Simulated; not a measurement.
# Sr2FeO4: the cost of one run

Program: an electronic-structure code. Level of theory: DFT PBE, scalar-relativistic, plane waves, PAW. These are calculated values, not measurements.

## 1. The structure to begin with

Symmetry: I4/mmm, No. 139, tetragonal system. The conventional cell has a = 3.840 Å, b = 3.840 Å, c = 12.382 Å, α = 90.00°, β = 90.00°, γ = 90.00°. Sr (site symmetry 4mm) has 9 O at 2.50 to 2.72 Å as nearest neighbours. Fe (site symmetry 4/mmm) is surrounded by 6 O at 1.92 Å. Around O (site symmetry 4mm) lie 1 Fe at 1.92 Å and 5 Sr at 2.50 to 2.72 Å. O (site symmetry mmm) is surrounded by 2 Fe at 1.92 Å and 4 Sr at 2.61 Å.

Coordinates:

```
Sr Fe O
1.0
    -1.91985    1.91985    6.19082
     1.91985   -1.91985    6.19082
     1.91985    1.91985   -6.19082
Sr Fe O
2 1 4
Cartesian
  0.0000 0.0000 7.9533
  0.0000 0.0000 4.4283
  0.0000 0.0000 0.0000
  0.0000 0.0000 10.4574
  0.0000 0.0000 1.9242
  0.0000 1.9198 0.0000
  1.9198 0.0000 0.0000
```

The start is a polymorph listed in a database, not an invented cell.

## 2. The guess as it stands, on a coarse mesh

Input file input.yaml:

```yaml
crystal:
  lattice:
    - [-1.91984761, 1.91984761, 6.19082451]
    - [1.91984761, -1.91984761, 6.19082451]
    - [1.91984761, 1.91984761, -6.19082451]
  atoms:
    - { symbol: Sr, position: [0.64234769, 0.64234769, 0.0] }
    - { symbol: Sr, position: [0.35765231, 0.35765231, 0.0] }
    - { symbol: Fe, position: [0.0, 0.0, 0.0], spin: 4.0 }
    - { symbol: O, position: [0.84459043, 0.84459043, 0.0] }
    - { symbol: O, position: [0.15540957, 0.15540957, 0.0] }
    - { symbol: O, position: [0.5, 0.0, 0.5] }
    - { symbol: O, position: [0.0, 0.5, 0.5] }
basis:
  ecutwfc: 420
kpoints:
  mp_grid: { grid: [6, 6, 6] }
hamiltonian:
  xc: pbe
scf:
  occupations: { method: gaussian, width: 0.1 }
  lower_state_search: "off"
output:
  forces: true
  stress: true
  eigenvalues: true
  populations: true
magnetization:
  spin_polarized: true
```

Launch:

```console
dft run input.yaml --threads 1 --pin off --max-ram 2560MiB --backend cpu --events-out ev --progress --plain --runs-dir out
```

Q: Estimate wall time and peak memory on 1 thread of Intel Xeon Gold 6455B (Sapphire Rapids), shared host.

About 11 s, with a peak of 0.49 GiB.
